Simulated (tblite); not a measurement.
# C6H9GeNS: the cost of one run

Programs: tblite 0.8.0 and PySCF 2.14.0, with density-fitted response routines of our own. Each step states its level of theory. These are calculated values for one molecule in the gas phase, unless marked as measured. Atoms count from 0, in the outputs and in this text.

## Step 1: The molecule as given

18 atoms, charge 0, multiplicity 1; geometry from: force field or distance geometry start.

Bonds of the start (Å): C0–C1 1.36, C1–Ge2 1.92, Ge2–S3 2.25, S3–C4 1.82, C4–C5 1.49, C5–C6 1.53, C6–C7 1.47, C7–N8 1.14, C6–C4 1.52, C0–H9 1.07, C0–H10 1.10, C1–H11 1.07, Ge2–H12 1.58, Ge2–H13 1.53, C4–H14 1.10, C5–H15 1.13, C5–H16 1.10, C6–H17 1.11.

## Step 2: Geometry optimisation with GFN2-xTB

The job: settings as JSON, then the geometry in Å.

```
{"job": {"kind": "relax", "xc": "GFN2-xTB", "basis": "xTB"}, "charge": 0, "multiplicity": 1}
C      4.110900     0.121100    -0.606300
C      2.975100     0.867400    -0.665700
Ge     1.505400     0.535500     0.516300
S     -0.216900    -0.396100    -0.591700
C     -1.452800    -0.795900     0.680800
C     -2.752900    -1.440100     0.324500
C     -2.696400     0.064000     0.583200
C     -2.864500     0.935300    -0.588800
N     -2.989700     1.610600    -1.499000
H      4.940400     0.299700    -1.257900
H      4.127300    -0.684300     0.142800
H      2.890000     1.668900    -1.373000
H      0.924500     1.858600     1.152100
H      1.876200    -0.385800     1.685000
H     -1.045400    -1.050400     1.670400
H     -3.301100    -1.976600     1.160000
H     -3.039500    -1.664600    -0.716800
H     -2.999300     0.438900     1.578300
```

Started as:

```bash
$ OMP_NUM_THREADS=1 python probes_run.py task.json out
```

One launch serves the whole session: the jobs run in the order shown.

Q: Estimate the wall time and peak memory of this first job on 1 thread of Arm Neoverse N1, shared host.

About 2.2 s, with a peak of 0.18 GiB.
